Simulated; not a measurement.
# LuHf2O2: a trial structure relaxed

Aim: relax a trial structure of LuHf2O2 and see where it ends.

Program: an electronic-structure code. Level of theory: DFT PBE, scalar-relativistic, plane waves, PAW. These are calculated values, not measurements.

## 1. The structure to begin with

The structure is tetragonal, space group P4/mmm (No. 123). Conventional cell: a = 4.981 Å, b = 4.981 Å, c = 3.951 Å, α = 90.00°, β = 90.00°, γ = 90.00°. Lu (site symmetry 4/mmm) is surrounded by 2 O at 1.98 Å. Hf (site symmetry mmm) is surrounded by 2 Lu at 2.49 Å and 8 O at 3.18 Å. Around O (site symmetry 4/mmm) lie 8 Hf at 3.18 Å. O (site symmetry 4/mmm) is surrounded by 2 Lu at 1.98 Å.

Structure file:

```cif
data_structure
_symmetry_space_group_name_H-M 'P 1'
_symmetry_Int_Tables_number 1
_cell_length_a 4.9814
_cell_length_b 4.9814
_cell_length_c 3.9508
_cell_angle_alpha 90.000
_cell_angle_beta 90.000
_cell_angle_gamma 90.000
_cell_volume 98.04
loop_
_atom_site_label
_atom_site_type_symbol
_atom_site_fract_x
_atom_site_fract_y
_atom_site_fract_z
_atom_site_occupancy
Lu1 Lu 0.50000 0.50000 0.00000 1
Hf1 Hf 0.50000 0.00000 0.00000 1
Hf2 Hf 0.00000 0.50000 0.00000 1
O1 O 0.00000 0.00000 0.50000 1
O2 O 0.50000 0.50000 0.50000 1
```

Recipe of the guess: random cell by space group and Wyckoff sites (P4/mmm, No. 123). Its size is a rough estimate.

## 2. The guess as it stands, on a coarse mesh

File input.yaml:

```yaml
crystal:
  lattice:
    - [4.98140009, 0.0, 0.0]
    - [0.0, 4.98140009, 0.0]
    - [0.0, 0.0, 3.9507535]
  atoms:
    - { symbol: Lu, position: [0.5, 0.5, 0.0] }
    - { symbol: Hf, position: [0.5, 0.0, 0.0] }
    - { symbol: Hf, position: [0.0, 0.5, 0.0] }
    - { symbol: O, position: [0.0, 0.0, 0.5] }
    - { symbol: O, position: [0.5, 0.5, 0.5] }
basis:
  ecutwfc: 420
kpoints:
  mp_grid: { grid: [4, 4, 4] }
hamiltonian:
  xc: pbe
scf:
  occupations: { method: gaussian, width: 0.1 }
  lower_state_search: "off"
output:
  forces: true
  stress: true
  eigenvalues: true
```

Command:

```sh
$ dft run input.yaml --threads 1 --pin off --max-ram 2560MiB --backend cpu --events-out ev --progress --plain --runs-dir out
```

What it wrote, cut to the lines that bear on the results:

```text
Warning: RAYON_NUM_THREADS=1 ignored (pool sized by the plan → 1); use --threads N
[...]
Pseudopotentials: kind: paw
Pseudopotential: Lu, paw, valence charge 25, recommended cutoff 420 eV (normal), Lu.paw
Pseudopotential: Hf, paw, valence charge 26, recommended cutoff 420 eV (normal), Hf.paw
Pseudopotential: O, paw, valence charge 6, recommended cutoff 420 eV (normal), O.paw
Functional definition: PBE
[...]
Crystal: 5 atoms, lattice volume = 98.035 Å³
Basis set: ecut = 420 eV, 1929 PW (Γ), exchange–correlation on 72×72×54 points (8 copies of the dense FFT grid, shifted against one another)
Bands: 54, of which v1, the nominal top of the filled ones, is band 45 counted from 1 (44 counted from 0)
Symmetry: 16 space group operations
[...]
SCF converged after 10 iterations
Free energy (F): -47300.420152 eV
[...]
E sigma→0 (E₀):  -47300.395428 eV
Entropy (-TS):   -0.049447 eV (-9.889 meV/atom)
Fermi energy:    13.819404 eV
[...]
--- Forces (eV/Å), atoms counted from 1 ---
  atom   1  Lu    -0.00000000    -0.00000000     0.00000000
  atom   2  Hf     0.00000000    -0.00000000     0.00000000
  atom   3  Hf     0.00000000     0.00000000     0.00000000
  atom   4  O     -0.00000000     0.00000000     0.00000000
  atom   5  O      0.00000000     0.00000000     0.00000000
[...]
--- Stress (GPa, compression-positive) ---
       14.455282       0.000000       0.000000
        0.000000      14.455282       0.000000
        0.000000       0.000000       3.670812
  P = ⅓ Tr σ = 10.8605 GPa (108.605 kbar)
--- Band table (eV; the first three rows and the last of 18) ---
[...]
```

Wall time 8.4 s (1 thread of Intel Xeon Platinum 8259CL at 2.50GHz (Skylake/Cascade Lake), shared host); peak memory 0.48 GiB.

From the probe: pressure 10.9 GPa, largest force 0.00 eV/Å, gap on this mesh none (metal). A guess like this is first relaxed loosely on the coarse mesh.

(Continued in part 2 of 3.)
